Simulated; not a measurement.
# Cs started on a Ca site and Ca started on a Cs site in perovskite CsCaF3, 40 atoms, charge 0, part 2 of 3

unnamed code, PAW. The steps go on from the part before.

## Step 3: Single point with HSE06

in.yaml

```yaml
crystal:
  lattice:
    - [8.988828, 0.000000, 0.000000]
    - [0.000000, 8.988828, 0.000000]
    - [0.000000, 0.000000, 8.988828]
  atoms:
    - { symbol: Ca, position: [0.958856, 0.064631, 0.037400] }
    - { symbol: Ca, position: [0.243593, 0.247749, 0.747903] }
    - { symbol: Ca, position: [0.244989, 0.766399, 0.244063] }
    - { symbol: Ca, position: [0.253460, 0.752518, 0.750509] }
    - { symbol: Ca, position: [0.744319, 0.254672, 0.263640] }
    - { symbol: Ca, position: [0.754751, 0.256416, 0.754958] }
    - { symbol: Ca, position: [0.750398, 0.753876, 0.256491] }
    - { symbol: Ca, position: [0.765172, 0.755455, 0.755777] }
    - { symbol: Cs, position: [0.010128, 0.007343, 0.494431] }
    - { symbol: Cs, position: [0.002628, 0.514267, 0.003374] }
    - { symbol: Cs, position: [0.018702, 0.500254, 0.492453] }
    - { symbol: Cs, position: [0.506744, 0.982125, 0.988254] }
    - { symbol: Cs, position: [0.499407, 0.998733, 0.520701] }
    - { symbol: Cs, position: [0.509177, 0.518523, 0.995734] }
    - { symbol: Cs, position: [0.494387, 0.509164, 0.510166] }
    - { symbol: Cs, position: [0.277597, 0.252230, 0.214284] }
    - { symbol: F, position: [0.125196, 0.220273, 0.957124] }
    - { symbol: F, position: [0.272748, 0.240376, 0.513188] }
    - { symbol: F, position: [0.269137, 0.731203, 0.996202] }
    - { symbol: F, position: [0.252373, 0.776067, 0.498871] }
    - { symbol: F, position: [0.776101, 0.248754, 0.006848] }
    - { symbol: F, position: [0.728543, 0.242062, 0.509853] }
    - { symbol: F, position: [0.751365, 0.742798, 0.005086] }
    - { symbol: F, position: [0.754114, 0.774490, 0.507007] }
    - { symbol: F, position: [0.978859, 0.241366, 0.239840] }
    - { symbol: F, position: [0.993694, 0.261332, 0.698233] }
    - { symbol: F, position: [0.995116, 0.717015, 0.259603] }
    - { symbol: F, position: [0.008305, 0.737521, 0.745132] }
    - { symbol: F, position: [0.540851, 0.141334, 0.249754] }
    - { symbol: F, position: [0.501201, 0.248612, 0.785288] }
    - { symbol: F, position: [0.500513, 0.783781, 0.253634] }
    - { symbol: F, position: [0.511113, 0.751396, 0.749681] }
    - { symbol: F, position: [0.145446, 0.975322, 0.167492] }
    - { symbol: F, position: [0.258631, 0.998519, 0.754753] }
    - { symbol: F, position: [0.277223, 0.535452, 0.272430] }
    - { symbol: F, position: [0.259675, 0.499596, 0.753194] }
    - { symbol: F, position: [0.803010, 0.995328, 0.216916] }
    - { symbol: F, position: [0.803722, 0.006511, 0.812235] }
    - { symbol: F, position: [0.719257, 0.501778, 0.259868] }
    - { symbol: F, position: [0.751271, 0.505072, 0.756536] }
  symmetry: { detect: false }
kpoints:
  mp_grid: { grid: [1, 1, 1], shift: [0.25, 0.25, 0.25] }
hamiltonian:
  xc: hse06
scf:
  occupations: { method: fermi_dirac, width: 0.01 }
output:
  forces: true
  eigenvalues: true
  populations: true
  eigenstates: { kpoints: [[0.25, 0.25, 0.25]], e_range: [-6.0, 6.0], localisation: true }
```

Launch:

```bash
$ dft run in.yaml --threads 8 --pin off --max-ram 13300MiB --runs-dir r --events-out ev --progress --plain
```

Log:

```text
Pseudopotentials: kind: paw
Functional definition: HSE06
  parameter a = 0.25
  parameter omega = 0.11/bohr
  exchange = pbe_x - a*pbe_x_sr(omega) + a*exact_x_sr(omega)
  correlation = pbe_c
Crystal: 40 atoms, lattice volume = 726.289 Å³
Basis set: ecut = 420 eV, 14147 PW (Γ), exchange–correlation on 128×128×128 points (8 copies of the dense FFT grid, shifted against one another)
Bands: 200, of which v1, the nominal top of the filled ones, is band 160 counted from 1 (159 counted from 0)
Symmetry: 1 space group operations
k-points: 1
Non-local potential: Ca, projectors of the file, l = 0: 3, l = 1: 2, l = 2: 2
Non-local potential: Cs, projectors of the file, l = 0: 3, l = 1: 2, l = 2: 2, l = 3: 2
Non-local potential: F, projectors of the file, l = 0: 2, l = 1: 2, l = 2: 1
PAW form: soft (Blöchl's): semilocal exchange-correlation on the pseudo side does not see the compensation charge
PAW frozen core: Ca, regenerated for the run's functional, and the local potential with it (the file was generated under x = pbe(κ = 0.804, μ = 0.2195149727645171), c = pbe(β = 0.06672455060314922))
PAW frozen core: Cs, regenerated for the run's functional, and the local potential with it (the file was generated under x = pbe(κ = 0.804, μ = 0.2195149727645171), c = pbe(β = 0.06672455060314922))
PAW frozen core: F, regenerated for the run's functional, and the local potential with it (the file was generated under x = pbe(κ = 0.804, μ = 0.2195149727645171), c = pbe(β = 0.06672455060314922))
PAW one-centre angular grid: Ca, 110 points (default); XC on 64 Gauss nodes
PAW one-centre angular grid: Cs, 194 points (default); XC on 96 Gauss nodes
PAW one-centre angular grid: F, 110 points (default); XC on 64 Gauss nodes
Initial density: superposition of atomic densities (neutral atoms: chi_scale 0, normalization atom), corrected by the library's trained network
Initial wavefunctions: pseudopotential atomic-orbital guess
Functional: x = pbe(κ = 0.804, μ = 0.2195149727645171), c = pbe(β = 0.06672455060314922), warm-up for x = pbe(κ = 0.804, μ = 0.2195149727645171) + 0.25 (exact − pbe) at short range (hse, ω = 0.20786987370883472 Å⁻¹), c = pbe(β = 0.06672455060314922); HSE06 as pw.x's `hse` composes it (authors' and Libxc's form: `xc: wpbeh`)
SCF iter   1: F=—  HF=-79369.744555 eV  |F-HF|=—  |Δ(HF+E_count)|=         —  Δρ=9.69e-4  dr2=1.46e-2  ethr=1.77e-3  ⟨swp⟩=17.0  Hψ=1216  notcnv=0
preconditioner: auto → none  [insulator: Δε(μ)=6.776 eV  Ē_g=16.657 eV  σ=0.010 eV  W_gap=1.00  n_scr=170 (ndim 8)  ℏωp=24.0 eV  f_vac=0.054  D(μ)=0.00/eV (n_scr^D=0)]
SCF iter   2: F=-79369.754097 eV  HF=-79369.754496 eV  |F-HF|=3.99e-4  |Δ(HF+E_count)|=   9.94e-3  Δρ=6.96e-4  dr2=2.52e-3  ethr=4.56e-6  ⟨swp⟩=9.0  Hψ=834  notcnv=0  defer=3
SCF 1 stopped early in 2 iterations: F = -79369.754097 eV  dr2 = 2.52e-3
Initial density: handed on by an earlier stage of this run
Initial wavefunctions: those handed on with the density
Functional: x = pbe(κ = 0.804, μ = 0.2195149727645171) + 0.25 (exact − pbe) at short range (hse, ω = 0.20786987370883472 Å⁻¹), c = pbe(β = 0.06672455060314922); HSE06 as pw.x's `hse` composes it (authors' and Libxc's form: `xc: wpbeh`)
Exchange kernel: α = 0.2500, screened, ω = 0.2079 Å⁻¹, Wigner–Seitz truncation, v(0) = 849.2312 eV·Å³, q-mesh 1×1×1, nearest image of the exchange supercell L = 8.99 Å, pair-density grid 45×45×45, without the augmentation charges, whose exchange is taken in its separable form (sized by the pseudopotential files, 64×64×64 at the most)
Frozen-core exchange: fock
SCF iter   1: F=—  HF=-79412.341806 eV  |F-HF|=—  |Δ(HF+E_count)|=         —  Δρ=8.46e-3  dr2=6.68e-1  ethr=7.89e-6  ⟨swp⟩=12.0  Hψ=1097  notcnv=0
preconditioner: auto → none  [insulator: Δε(μ)=8.863 eV  Ē_g=19.396 eV  σ=0.010 eV  W_gap=1.00  n_scr=170 (ndim 8)  ℏωp=24.0 eV  f_vac=0.054  D(μ)=0.00/eV (n_scr^D=0)]
SCF iter   2: F=—  HF=-79412.149015 eV  |F-HF|=—  |Δ(HF+E_count)|=   1.93e-1  Δρ=6.24e-3  dr2=9.73e-2  ethr=7.89e-6  ⟨swp⟩=8.0  Hψ=860  notcnv=0
SCF iter   3: F=—  HF=-79412.222369 eV  |F-HF|=—  |Δ(HF+E_count)|=   7.34e-2  Δρ=2.21e-3  dr2=2.17e-2  ethr=7.89e-6  ⟨swp⟩=7.0  Hψ=742  notcnv=0
SCF iter   4: F=—  HF=-79412.214405 eV  |F-HF|=—  |Δ(HF+E_count)|=   7.96e-3  Δρ=9.39e-4  dr2=3.98e-3  ethr=6.57e-6  ⟨swp⟩=5.0  Hψ=468  notcnv=0
iter 5 solved again at ethr=5.05e-8 eV; its pass at ethr=1.04e-6 eV (dr2=1.62e-4 eV) is discarded
SCF iter   5: F=—  HF=-79412.213225 eV  |F-HF|=—  |Δ(HF+E_count)|=   1.18e-3  Δρ=1.89e-4  dr2=7.32e-4  ethr=5.05e-8  ⟨swp⟩=3.0  Hψ=920  notcnv=0
SCF iter   6: F=—  HF=-79412.219392 eV  |F-HF|=—  |Δ(HF+E_count)|=   6.17e-3  Δρ=6.19e-4  dr2=1.83e-3  ethr=5.02e-8  ⟨swp⟩=7.0  Hψ=805  notcnv=0
SCF iter   7: F=-79412.218788 eV  HF=-79412.218794 eV  |F-HF|=5.50e-6  |Δ(HF+E_count)|=   5.98e-4  Δρ=4.47e-5  dr2=1.87e-5  ethr=5.02e-8  ⟨swp⟩=5.0  Hψ=587  notcnv=0
SCF 2 stopped early in 7 iterations: F = -79412.218788 eV  dr2 = 1.87e-5
  Residual-converged pass: ⟨swp⟩=4.0  Hψ=591  notcnv=0  max |occ|·‖R‖ = 4.9e-6 eV (tolerance 6.7e-6 eV)  dr2=1.87e-5  dr2_onsite=7.10e-7  max |Δocc| = 0.0e0
hybrid outer 1: dexx = +1.154e-1 eV, tail = 1.86e-4 eV
SCF iter   1: F=—  HF=-79412.218675 eV  |F-HF|=—  |Δ(HF+E_count)|=         —  Δρ=1.09e-4  dr2=5.39e-5  ethr=2.90e-7  ⟨swp⟩=10.0  Hψ=661  notcnv=0
preconditioner: auto → none  [insulator: Δε(μ)=8.684 eV  Ē_g=19.252 eV  σ=0.010 eV  W_gap=1.00  n_scr=170 (ndim 8)  ℏωp=24.0 eV  f_vac=0.062  D(μ)=0.00/eV (n_scr^D=0)]
SCF iter   2: F=—  HF=-79412.218658 eV  |F-HF|=—  |Δ(HF+E_count)|=   1.69e-5  Δρ=1.75e-5  dr2=1.07e-6  ethr=1.64e-8  ⟨swp⟩=4.0  Hψ=448  notcnv=0
SCF iter   3: F=—  HF=-79412.218661 eV  |F-HF|=—  |Δ(HF+E_count)|=   2.32e-6  Δρ=1.02e-5  dr2=3.96e-7  ethr=2.49e-10  ⟨swp⟩=8.0  Hψ=712  notcnv=0
SCF iter   4: F=—  HF=-79412.218661 eV  |F-HF|=—  |Δ(HF+E_count)|=   8.94e-8  Δρ=3.36e-6  dr2=6.87e-8  ethr=1.18e-10  ⟨swp⟩=4.0  Hψ=494  notcnv=0
SCF iter   5: F=-79412.218661 eV  HF=-79412.218661 eV  |F-HF|=2.10e-9  |Δ(HF+E_count)|=   1.71e-8  Δρ=8.91e-7  dr2=4.40e-9  ethr=1.63e-11  ⟨swp⟩=4.0  Hψ=449  notcnv=0
SCF 3 converged in 5 iterations: F = -79412.218661 eV  dr2 = 4.40e-9
  Residual-converged pass: ⟨swp⟩=3.0  Hψ=395  notcnv=0  max |occ|·‖R‖ = 1.8e-6 eV (tolerance 2.0e-6 eV)  dr2=4.22e-9  dr2_onsite=2.28e-10  max |Δocc| = 0.0e0
[... from here the SCF cycle lines were not kept, up to the last twenty ...]
hybrid outer 2: dexx = +2.588e-6 eV, tail = 4.95e-8 eV, Δε = 2.88e-3 eV (about 5.12e-5 eV left of the loop's levels), ΔF = 6.95e-3 eV/Å (tail 5.85e-4)
NSCF: frozen V_eff on 1 k-points
hybrid SCF converged: 2 outer / 12 inner (+2 warm-up), last move |dexx| = 2.59e-6 eV, tail = 4.95e-8 eV
Stability not checked: this state was not tested for a lower state beside it, because the functional holds exact exchange (a hybrid, or Hartree-Fock), whose exchange loop this test does not read (fock_operator; see scf.lower_state_search)
Free energy (F): -79412.218661 eV
Harris-Foulkes:  -79412.218661 eV  (|F-HF|=2.10e-9)
Internal energy: -79412.218661 eV  (E = F + TS)
E sigma→0 (E₀):  -79412.218661 eV
Fermi energy:    6.423071 eV
--- Per-component energies (eV) ---
  E_band       = -2577.437955
  E_kinetic    = 8421.275074
  E_local      = -23553.834420  (includes V_loc(G=0)·N_el)
  E_nonlocal   = 2476.587569
  E_hartree    = 8961.211057
  E_xc         = -3557.771840
  E_vxc        = -3884.457945  (∫ρ·V_xc dr)
  E_exx        = -1003.918596  (= α·E_x^exact, valence–valence)
  E_paw        = -52150.108099  (= ΣΔE_a)
  E_vpaw       = -1951.647596  (= ΣTr[D̂ρ^β])
  E_aug_tail   = 0.049339  (compensation charges beyond the density's cutoff)
  E_ewald      = -19002.503795
  E_core_change = -3.204958  (= ΣΔE_core)
  E_smearing   = -0.000000  (= −TS)
  E_closure    = 0.000007  (closes the sum)
  Σ components = -79412.218661   (vs F -79412.218661, Δ=-1.46e-11)
--- Forces (eV/Å), atoms counted from 1 ---
  atom   1  Ca    -0.00226172    -0.05622939    -0.05900019
  atom   2  Ca    -0.00279793     0.00583865     0.03069500
  atom   3  Ca    -0.00751847     0.03764284    -0.00480251
  atom   4  Ca    -0.00028076    -0.00982762    -0.00267978
  atom   5  Ca    -0.00333940     0.00300717     0.00406872
  atom   6  Ca    -0.01364369    -0.00924461    -0.00051594
  atom   7  Ca    -0.00780201    -0.00122215     0.01091540
  atom   8  Ca    -0.00348533     0.01300256    -0.01060283
  atom   9  Cs    -0.01070440    -0.00314487     0.00627947
  atom  10  Cs     0.00251522    -0.00140224     0.00616673
  atom  11  Cs    -0.02780217    -0.01733600    -0.01511895
  atom  12  Cs    -0.02989583     0.03645539     0.01023544
  atom  13  Cs     0.02516871     0.00365576    -0.00453260
  atom  14  Cs    -0.00598817    -0.06354181     0.02995312
  atom  15  Cs     0.02219788    -0.01551850    -0.00813022
  atom  16  Cs     0.04236891     0.00007448    -0.02589028
  atom  17  F      0.02887151    -0.00675297    -0.03294319
  atom  18  F      0.01066071     0.00867080    -0.00364892
  atom  19  F     -0.02127711     0.01500410    -0.00001689
  atom  20  F     -0.00036853    -0.00725657    -0.00251110
  atom  21  F     -0.02781577     0.01571317    -0.00016941
  atom  22  F      0.00201567     0.00736589    -0.00146346
  atom  23  F      0.02523700     0.01787855     0.00391007
  atom  24  F      0.00221851    -0.00972380     0.00068953
  atom  25  F     -0.01026413     0.03851738     0.02538936
  atom  26  F      0.00234595     0.00421180     0.01675409
  atom  27  F      0.00100735     0.01754044    -0.00288355
  atom  28  F      0.00400960     0.02938507     0.01580627
  atom  29  F      0.00171190     0.00843104     0.00230419
  atom  30  F     -0.00473609     0.00413355    -0.00081808
  atom  31  F     -0.00373831    -0.00442778     0.00868433
  atom  32  F     -0.00111896     0.00230833    -0.00773490
  atom  33  F      0.02566387    -0.03695298    -0.00610961
  atom  34  F     -0.02626349     0.00292333     0.01912772
  atom  35  F      0.01065135    -0.00380544    -0.00634112
  atom  36  F     -0.00388443    -0.00321601     0.00911467
  atom  37  F     -0.01893377    -0.01293046     0.01621916
  atom  38  F      0.02098813    -0.00540351    -0.00643034
  atom  39  F      0.00646163    -0.00216416     0.00655442
  atom  40  F     -0.00025967    -0.00187986    -0.02046122
  max |Σ_I F_I| component: 2.20e-4 eV/Å
--- Band table (eV) ---
  k-point 0: bands = ["-37.0071", "-36.6398", "-36.6356", "-36.4662", "-36.3760", "-36.3019", "-36.1390", "-36.0953", "-20.2497", "-20.1167", "-20.0025", "-19.9347", "-19.9109", "-19.8909", "-19.8354", "-19.8016", "-19.7400", "-19.7244", "-19.6911", "-19.6685", "-19.6402", "-19.6183", "-19.6037", "-19.5950", "-19.5269", "-19.4371", "-19.3904", "-19.3242", "-19.3000", "-19.2701", "-19.1188", "-19.0512", "-16.7574", "-16.5993", "-16.5415", "-16.5265", "-16.5151", "-16.5017", "-16.4283", "-16.3888", "-16.3469", "-16.3194", "-16.2362", "-16.1374", "-16.1183", "-16.1061", "-16.0053", "-15.9511", "-15.8805", "-15.8755", "-15.8392", "-15.8339", "-15.7502", "-15.6632", "-15.6106", "-15.5893", "-15.5682", "-15.4790", "-15.4216", "-15.3768", "-15.3578", "-15.3488", "-15.2624", "-15.1694", "-3.2968", "-3.1553", "-3.0403", "-3.0113", "-2.9206", "-2.8998", "-2.8758", "-2.8348", "-2.7828", "-2.7556", "-2.7166", "-2.6846", "-2.6330", "-2.6109", "-2.5798", "-2.5569", "-2.5178", "-2.4976", "-2.4467", "-2.4066", "-2.3664", "-2.2034", "-2.0376", "-1.9718", "-0.6336", "-0.5096", "-0.3823", "-0.3001", "-0.2288", "-0.1650", "-0.1239", "-0.0822", "-0.0431", "-0.0093", "0.0174", "0.0681", "0.1067", "0.1397", "0.1861", "0.2002", "0.2170", "0.2503", "0.2831", "0.3054", "0.3356", "0.3557", "0.3638", "0.3916", "0.4068", "0.4454", "0.4519", "0.4754", "0.5055", "0.5448", "0.5719", "0.5839", "0.6118", "0.6338", "0.6474", "0.6695", "0.6882", "0.7128", "0.7362", "0.7647", "0.7845", "0.8146", "0.8306", "0.8555", "0.8627", "0.8865", "0.9142", "0.9310", "0.9503", "0.9679", "1.0000", "1.0310", "1.0543", "1.0831", "1.1083", "1.1364", "1.1516", "1.1785", "1.1896", "1.2178", "1.2768", "1.2984", "1.3343", "1.3757", "1.4260", "1.4676", "1.4987", "1.5234", "1.5580", "1.7475", "1.9630", "2.0818", "10.7643", "11.2193", "11.3738", "11.4598", "11.8197", "11.9602", "12.0391", "12.1240", "12.2251", "12.2633", "12.2976", "12.3459", "12.3966", "12.4285", "12.4505", "12.5340", "12.5854", "12.6112", "12.6498", "12.6905", "12.7418", "12.8117", "12.8373", "12.9089", "12.9203", "13.0211", "13.0669", "13.1121", "13.1847", "13.2388", "13.2783", "13.3347", "13.3902", "13.4641", "13.5236", "13.5644", "13.6548", "13.6976", "13.7576", "13.8273"]
--- Löwdin populations: 40 sites ---
  site symbol       q [e]
     0     Ca      8.2228
     1     Ca      8.2360
     2     Ca      8.2353
     3     Ca      8.2416
     4     Ca      8.2309
     5     Ca      8.2372
     6     Ca      8.2386
     7     Ca      8.2404
     8     Cs      8.0935
     9     Cs      8.0924
    10     Cs      8.0934
    11     Cs      8.0905
    12     Cs      8.0909
    13     Cs      8.0906
    14     Cs      8.0936
    15     Cs      8.0894
    16      F      7.7997
    17      F      7.8035
    18      F      7.8012
    19      F      7.8011
    20      F      7.7940
    21      F      7.7992
    22      F      7.8005
    23      F      7.8008
    24      F      7.7955
    25      F      7.8004
    26      F      7.8017
    27      F      7.8007
    28      F      7.8066
    29      F      7.8012
    30      F      7.8002
    31      F      7.8023
    32      F      7.7994
    33      F      7.8015
    34      F      7.8061
    35      F      7.8011
    36      F      7.7919
    37      F      7.7952
    38      F      7.8003
    39      F      7.7989
  spilling = 0.006813 (of n_electrons = 320.000000)
```

Wall time 51 s (8 threads of Intel Xeon 6975P-C, shared host); peak memory 3 GiB.

At the single k point (¼, ¼, ¼) the filled levels end at 2.082 eV and the empty ones begin at 10.764 eV, a spacing of 8.68 eV.

The states next to the gap (eigenstates.tsv), from the top filled level:

| level (eV) | spin | filling | atoms sharing it | main element | its share | largest atom |
| --- | --- | --- | --- | --- | --- | --- |
| -0.58 | both | 2.00 | 8.9 | F | 0.90 | F18 (0.26) |
| -0.56 | both | 2.00 | 4.7 | F | 0.93 | F18 (0.42) |
| -0.52 | both | 2.00 | 9.1 | F | 0.89 | F18 (0.19) |
| -0.33 | both | 2.00 | 10.2 | F | 0.87 | F26 (0.17) |
| -0.12 | both | 2.00 | 4.8 | F | 0.78 | F35 (0.37) |
| 0.00 | both | 2.00 | 5.2 | F | 0.78 | F29 (0.35) |
| 8.68 | both | 0.00 | 30.1 | F | 0.58 | – |
| 9.14 | both | 0.00 | 22.1 | F | 0.48 | Cs13 (0.12) |

The largest force by HSE06 is only 0.08 eV/Å (on Ca1), so the positions lie close to this level's own in this cell.

(Continued in part 3 of 3.)
